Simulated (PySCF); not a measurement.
**GaPH3Cl3 (SMILES [PH3+][Ga-]([Cl])([Cl])[Cl]): B3LYP/6-31G(d) (spherical functions)**

What is the energy change on altering one bond length of GaPH3Cl3 at B3LYP/6-31G* (spherical functions)? 

The calculation is run with PySCF 2.14.0.

2 further runs of the same task are left out: 2 set aside as unsound or not needed.

## Step 1: The system as given

GaPH3Cl3: 8 atoms, total charge 0, spin state singlet. As SMILES, `[PH3+][Ga-]([Cl])([Cl])[Cl]`. Geometry: relaxed at PBE0-D4/def2-TZVP.

Bond lengths: P1–Ga2 2.487 Å, Ga2–Cl3 2.153 Å, Ga2–Cl4 2.153 Å, Ga2–Cl5 2.153 Å, P1–H6 1.407 Å, P1–H7 1.407 Å, P1–H8 1.407 Å. Some angles: P1–Ga2–Cl3 100.2°, P1–Ga2–Cl4 100.2°, P1–Ga2–Cl5 100.2°, Cl3–Ga2–Cl4 117.0°, Cl3–Ga2–Cl5 116.9°, Cl4–Ga2–Cl5 116.9°, Ga2–P1–H6 117.3°, Ga2–P1–H7 117.1°, Ga2–P1–H8 117.1°, H6–P1–H7 100.8°.

## Step 2: The energy at B3LYP/6-31G(d) (spherical functions)

calc.py reads:

```python
from pyscf import gto, dft

system = gto.M(
    atom='''
P     -1.933001    -0.239428     0.887793
Ga     2.310757     0.252656    -1.069018
Cl     3.898316    -3.408310    -0.272121
Cl     1.246274     1.001744    -4.923870
Cl     3.738445     3.390547     1.091884
H     -3.557031     1.864026     0.818062
H     -2.012747    -0.844330     3.475206
H     -3.516969    -2.124808    -0.113573
''',
    unit='bohr',
    verbose=3,
    max_memory=1860,
    basis='6-31g*',
    spin=0,
)

myscf = dft.RKS(system)
myscf.xc = 'b3lyp'
myscf.conv_tol = 1e-10
myscf.grids.level = 5
myscf.kernel()
if not myscf.converged:
    myscf = myscf.newton().run(myscf.mo_coeff, myscf.mo_occ)

etot = myscf.e_tot
print('Final energy', etot)
```

Launch:

```console
$ OMP_NUM_THREADS=1 python calc.py
```

What it wrote:

```text
converged SCF energy = -3648.52783515429
Final energy -3648.527835154289
```

It took 29 s on 1 thread of Intel Xeon Platinum 8375C at 2.90GHz (Ice Lake), shared host; peak memory 0.62 GiB.

## Step 3: The distorted shape

job.py reads:

```python
from pyscf import gto, dft

system = gto.Mole()
system.atom = '''
P     -1.445750    -0.870519     0.908714
Ga     2.798008    -0.378435    -1.048097
Cl     4.385567    -4.039401    -0.251199
Cl     1.733525     0.370653    -4.902949
Cl     4.225696     2.759456     1.112805
H     -3.557031     1.864026     0.818062
H     -1.525497    -1.475421     3.496128
H     -3.029719    -2.755899    -0.092651
'''
system.charge = 0
system.spin = 0
system.unit = 'bohr'
system.max_memory = 1860
system.verbose = 3
system.basis = '6-31g*'
system.build()

ks = dft.RKS(system, xc='b3lyp')
ks.conv_tol = 1e-10
ks.grids.level = 5
ks.kernel()
if not ks.converged:
    ks = ks.newton().run(ks.mo_coeff, ks.mo_occ)

e_tot = ks.e_tot
print(f'total energy: {e_tot:.8f} hartree')
```

Launch:

```console
$ OMP_NUM_THREADS=1 python job.py
```

What it wrote:

```text
converged SCF energy = -3648.48832412117
total energy: -3648.48832412 hartree
```

It took 32 s on 1 thread of Intel Xeon Platinum 8375C at 2.90GHz (Ice Lake), shared host; peak memory 0.62 GiB.

## Step 4: Results

Level: B3LYP/6-31G* (spherical functions).

| quantity | value |
| --- | --- |
| first shape: total energy | -3648.52784 Eh |
| first shape: dipole moment | 6.27 D |
| first shape: HOMO energy | -8.27 eV |
| first shape: LUMO energy | -1.14 eV |
| first shape: HOMO–LUMO gap | 7.13 eV |
| distorted shape: total energy | -3648.48832 Eh |
| distorted shape: dipole moment | 6.06 D |
| distorted shape: HOMO energy | -8.30 eV |
| distorted shape: LUMO energy | -2.78 eV |
| distorted shape: HOMO–LUMO gap | 5.52 eV |
| energy change with the P1–H6 bond stretched from 1.407 to 1.829 Å | 1.075 eV |

With the P1–H6 bond stretched from 1.407 to 1.829 Å the energy rises by 1.08 eV (25 kcal/mol). The first shape isn't relaxed at this level, so the change isn't measured from a minimum. Mulliken charges (first shape) run from -0.13 on Cl3 to +0.15 on P1.
